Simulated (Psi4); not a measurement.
**BBrCl2 (bromodichloroborane) at MP2/cc-pVDZ**

What is the vertical ionisation energy of BBrCl2 (bromodichloroborane) at MP2/cc-pVDZ? 

Program for the calculation: Psi4 1.11.

13 further runs of the same task are left out: 13 that didn't finish.

## (1) Starting point

The species is BBrCl2 (4 atoms), meant as a singlet with charge 0. SMILES: `ClB(Cl)Br`. Geometry: relaxed at PBE0-D4/def2-TZVP.

Bond lengths: Cl1–B2 1.735 Å, B2–Cl3 1.735 Å, B2–Br4 1.901 Å. Angles: Cl1–B2–Cl3 120.1°, Cl1–B2–Br4 119.9°, Cl3–B2–Br4 119.9°.

## (2) The energy at MP2/cc-pVDZ

input.in reads:

```
memory 1600 MB

molecule m {
  0 1
  Cl
  B 1 1.734618
  Cl 2 1.734719 1 120.13863
  Br 2 1.901389 1 119.93408 3 -179.98338
  symmetry c1
}

set {
  basis cc-pVDZ
  puream true
  e_convergence 1e-09
  d_convergence 1e-08
  scf_type pk
  num_frozen_docc 20
  mp2_type conv
}

energy('mp2')
```

Run with:

```console
psi4 -n 1 input.in input.out
```

input.out:

```text
[...]
  Running in c1 symmetry.
[...]
  Nuclear repulsion =  351.409230160334801
[...]
  Multiplicity = 1
[...]
  Nalpha       = 37
  Nbeta        = 37
[...]
    Number of basis functions: 77
[...]
   @RHF iter   1: -3516.07810838768683   -1.59280e+00   6.98670e-03 ADIIS/DIIS
[...]
   @RHF iter  11: -3516.19932344128392   -7.27596e-12   7.47344e-09 DIIS
[...]
    Orbital Energies [Eh]
    ---------------------
    Doubly Occupied:
       1A   -490.091452     2A   -104.858200     3A   -104.858182
       4A    -65.228259     5A    -58.584786     6A    -58.584126
       7A    -58.583860     8A    -10.587255     9A    -10.587223
      10A     -9.877037    11A     -8.054455    12A     -8.054435
      13A     -8.051896    14A     -8.051876    15A     -8.051443
      16A     -8.051423    17A     -7.778933    18A     -7.488616
      19A     -7.483064    20A     -7.481706    21A     -3.225053
      22A     -3.222499    23A     -3.220923    24A     -3.214705
      25A     -3.214625    26A     -1.172210    27A     -1.123144
      28A     -1.045314    29A     -0.697619    30A     -0.606136
      31A     -0.589056    32A     -0.546073    33A     -0.484120
      34A     -0.479797    35A     -0.478526    36A     -0.444172
[...]
  @RHF Final Energy: -3516.19932344128392
   => Energetics <=
    Nuclear Repulsion Energy =            351.4092301603348005
    One-Electron Energy =               -5586.0548940402204607
    Two-Electron Energy =                1718.4463404386019647
    Total Energy =                      -3516.1993234412834681
[...]
 Multipole Moments:
 ------------------------------------------------------------------------------------
     Multipole            Electronic (a.u.)      Nuclear  (a.u.)        Total (a.u.)
 ------------------------------------------------------------------------------------
 L = 1.  Multiply by 2.5417464519 to convert [e a0] to [Debye]
 Dipole X            :         -0.0012755            0.0013824            0.0001069
 Dipole Y            :          7.0580790           -7.0712102           -0.0131313
 Dipole Z            :          4.0635586           -4.0713879           -0.0078293
 Magnitude           :                                                    0.0152885
[...]
	SCS-MP2 Total Energy (a.u.)        : -3516.65631619061833
	SOS-MP2 Total Energy (a.u.)        : -3516.61063428708576
	SCSN-MP2 Total Energy (a.u.)       : -3516.44052389193803
[...]
	SOS-PI-MP2 Total Energy (a.u.)     : -3516.67918609471917
[...]
	MP2 Total Energy (a.u.)            : -3516.67912819005096
[...]
```

It took 35 s on 1 thread of Intel Xeon 6975P-C (Granite Rapids), shared host; peak memory 0.48 GiB.

## (3) The doublet cation

job.py reads:

```python
import psi4

psi4.set_memory('1600 MB')
psi4.set_num_threads(1)
psi4.core.set_output_file('run.log', False)

geom = psi4.geometry("""
1 2
Cl
B 1 1.734618
Cl 2 1.734719 1 120.13863
Br 2 1.901389 1 119.93408 3 -179.98338
symmetry c1
no_reorient
no_com
""")

psi4.set_options({
    'basis': 'cc-pVDZ',
    'reference': 'uhf',
    'puream': True,
    'e_convergence': 1e-09,
    'd_convergence': 1e-08,
    'scf_type': 'pk',
    'num_frozen_docc': 20,
    'mp2_type': 'conv',
    'maxiter': 100,
    'soscf': True,
    'soscf_start_convergence': 0.001,
})

energy_value, wavefunction = psi4.energy("mp2", return_wfn=True)
print(f'total energy {energy_value:.8f} hartree = {energy_value * 27.211386:.5f} eV')
```

Run with:

```console
python job.py
```

run.log:

```text
[...]
  Running in c1 symmetry.
[...]
  Nuclear repulsion =  351.409230160334801
[...]
  Multiplicity = 2
[...]
  Nalpha       = 37
  Nbeta        = 36
[...]
    Number of basis functions: 77
[...]
   @UHF iter   1: -3515.64064296420156   -1.15534e+00   7.06110e-03 ADIIS/DIIS
[...]
   @UHF iter  12: -3515.81377735166643   -4.59295e-11   8.64336e-09 SOSCF, nmicro=conv
[...]
   @S^2 Observed:                7.579229649E-01
[...]
    Orbital Energies [Eh]
    ---------------------
    Alpha Occupied:
       1A   -490.447803     2A   -105.057787     3A   -105.057776
       4A    -65.582426     5A    -58.944285     6A    -58.937280
       7A    -58.936587     8A    -10.785160     9A    -10.785130
      10A    -10.233868    11A     -8.252537    12A     -8.252523
      13A     -8.249499    14A     -8.249485    15A     -8.249282
      16A     -8.249268    17A     -7.998133    18A     -7.856078
      19A     -7.837203    20A     -7.831472    21A     -3.584625
      22A     -3.582049    23A     -3.575633    24A     -3.564744
      25A     -3.564586    26A     -1.419154    27A     -1.348933
      28A     -1.317832    29A     -0.932183    30A     -0.855160
      31A     -0.828834    32A     -0.785279    33A     -0.767418
      34A     -0.709964    35A     -0.693011    36A     -0.668181
[...]
  @UHF Final Energy: -3515.81377735166643
   => Energetics <=
    Nuclear Repulsion Energy =            351.4092301603348005
    One-Electron Energy =               -5566.2546198829313653
    Two-Electron Energy =                1699.0316123709299063
    Total Energy =                      -3515.8137773516664311
  UHF NO Occupations:
  HONO-2 :   35  A 1.9995258
  HONO-1 :   36  A 1.9969905
[...]
 Multipole Moments:
 ------------------------------------------------------------------------------------
     Multipole            Electronic (a.u.)      Nuclear  (a.u.)        Total (a.u.)
 ------------------------------------------------------------------------------------
 L = 1.  Multiply by 2.5417464519 to convert [e a0] to [Debye]
 Dipole X            :         -0.0014659            0.0013824           -0.0000835
 Dipole Y            :          8.0052736           -7.0712102            0.9340633
 Dipole Z            :          4.6089555           -4.0713879            0.5375677
 Magnitude           :                                                    1.0777074
[...]
	SCS-MP2 Total Energy (a.u.)        : -3516.25096856415257
	SOS-MP2 Total Energy (a.u.)        : -3516.20797447496034
	SCSN-MP2 Total Energy (a.u.)       : -3516.04078614260152
[...]
	SOS-PI-MP2 Total Energy (a.u.)     : -3516.27367399550940
[...]
	MP2 Total Energy (a.u.)            : -3516.27125722198844
[...]
```

On the terminal:

```text
total energy -3516.27125722 hartree = -95682.61446 eV
```

Wall time 37 s (1 thread of Intel Xeon 6975P-C (Granite Rapids), shared host); peak memory 0.47 GiB.

## (4) What came out

Level: MP2/cc-pVDZ, 20 core orbitals frozen.

```
                                                                  quantity           value
                                              singlet BBrCl2: total energy  -3516.67913 Eh
                       singlet BBrCl2: HOMO energy (Hartree–Fock orbitals)       -11.67 eV
                       singlet BBrCl2: LUMO energy (Hartree–Fock orbitals)         2.08 eV
                     singlet BBrCl2: HOMO–LUMO gap (Hartree–Fock orbitals)        13.75 eV
              singlet BBrCl2: correlation energy (20 core orbitals frozen)      -479.8 mEh
                                              doublet cation: total energy  -3516.27126 Eh
doublet cation: HOMO energy (Hartree–Fock orbitals) (highest over α and β)       -17.93 eV
 doublet cation: LUMO energy (Hartree–Fock orbitals) (lowest over α and β)        -9.28 eV
              doublet cation: correlation energy (20 core orbitals frozen)      -457.5 mEh
                         doublet cation: ⟨S²⟩ of the reference determinant           0.758
                        vertical ionisation energy (to the doublet cation)       11.099 eV
```

**Reading.** Removing an electron at fixed nuclei costs 11.10 eV (1071 kJ/mol).
